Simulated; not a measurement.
**LaAs: one candidate of a structure search**

The task: take a trial cell of LaAs to zero force and stress.

Computed with an electronic-structure code (DFT PBE, scalar-relativistic, plane waves, PAW, unless a step's input says otherwise).

### 1 The starting structure

The structure is orthorhombic, space group Cmcm (No. 63). Conventional cell: a = 4.122 Å, b = 11.543 Å, c = 4.868 Å, α = 90.00°, β = 90.00°, γ = 90.00°. Around La (site symmetry m2m) lie 7 As at 3.23 to 3.29 Å. Around As (site symmetry m2m) lie 2 As at 3.11 Å and 7 La at 3.23 to 3.29 Å.

As a file:

```cif
data_structure
_symmetry_space_group_name_H-M 'P 1'
_symmetry_Int_Tables_number 1
_cell_length_a 6.1285
_cell_length_b 6.1285
_cell_length_c 4.8685
_cell_angle_alpha 90.000
_cell_angle_beta 90.000
_cell_angle_gamma 140.693
_cell_volume 115.83
loop_
_atom_site_label
_atom_site_type_symbol
_atom_site_fract_x
_atom_site_fract_y
_atom_site_fract_z
_atom_site_occupancy
La1 La 0.86900 0.13100 0.25000 1
La2 La 0.13100 0.86900 0.75000 1
As1 As 0.58400 0.41600 0.25000 1
As2 As 0.41600 0.58400 0.75000 1
```

The cell is invented: species swapped into a database cell of NdPt (Cmcm, No. 63), with La on the Nd sites and As on the Pt sites. The dimensions are guesses.

### 2 The guess as it stands, on a coarse mesh

File input.yaml:

```yaml
crystal:
  lattice:
    - [2.06121788, -5.77151734, 0.0]
    - [2.06121788, 5.77151734, 0.0]
    - [0.0, 0.0, 4.86846143]
  atoms:
    - { symbol: La, position: [0.86900001, 0.13099999, 0.25] }
    - { symbol: La, position: [0.13099999, 0.86900001, 0.75] }
    - { symbol: As, position: [0.58399999, 0.41600001, 0.25] }
    - { symbol: As, position: [0.41600001, 0.58399999, 0.75] }
basis:
  ecutwfc: 420
kpoints:
  mp_grid: { grid: [4, 4, 4] }
hamiltonian:
  xc: pbe
scf:
  occupations: { method: gaussian, width: 0.1 }
  lower_state_search: "off"
output:
  forces: true
  stress: true
  eigenvalues: true
```

Run with:

```
> dft run input.yaml --threads 1 --pin off --max-ram 2560MiB --backend cpu --events-out ev --progress --plain --runs-dir out
```

Log, shortened:

```text
Warning: RAYON_NUM_THREADS=1 ignored (pool sized by the plan → 1); use --threads N
[...]
Pseudopotentials: kind: paw
Pseudopotential: La, paw, valence charge 11, recommended cutoff 420 eV (normal), La.paw
Pseudopotential: As, paw, valence charge 15, recommended cutoff 420 eV (normal), As.paw
Functional definition: PBE
[...]
Crystal: 4 atoms, lattice volume = 115.834 Å³
Basis set: ecut = 420 eV, 2265 PW (Γ), exchange–correlation on 90×90×72 points (8 copies of the dense FFT grid, shifted against one another)
Bands: 32, of which v1, the nominal top of the filled ones, is band 26 counted from 1 (25 counted from 0)
Symmetry: 8 space group operations
Space group: Cmcm (ITA 63), of the structure as read, at distance tolerance 4.9e-5 Å
[...]
SCF converged after 7 iterations
Free energy (F): -22217.381792 eV
[...]
E sigma→0 (E₀):  -22217.380242 eV
Entropy (-TS):   -0.003100 eV (-0.775 meV/atom)
Fermi energy:    10.695410 eV
[...]
--- Forces (eV/Å), atoms counted from 1 ---
  atom   1  La     0.00000000     0.02734999     0.00000000
  atom   2  La     0.00000000    -0.02734999     0.00000000
  atom   3  As     0.00000000    -1.22663461     0.00000000
  atom   4  As     0.00000000     1.22663461     0.00000000
[...]
--- Stress (GPa, compression-positive) ---
       -1.448421       0.000000       0.000000
        0.000000      -3.758527       0.000000
        0.000000       0.000000      -2.757854
  P = ⅓ Tr σ = -2.6549 GPa (-26.549 kbar)
--- Band table (eV; the first three rows and the last of 21) ---
[...]
```

Wall time 6 s (1 thread of Arm Neoverse V1, shared host); peak memory 0.41 GiB.

Read-out: pressure -2.7 GPa, largest force 1.23 eV/Å, gap on this mesh none (metal). A guess like this is first relaxed loosely on the coarse mesh.

[end of part 1 of 3]
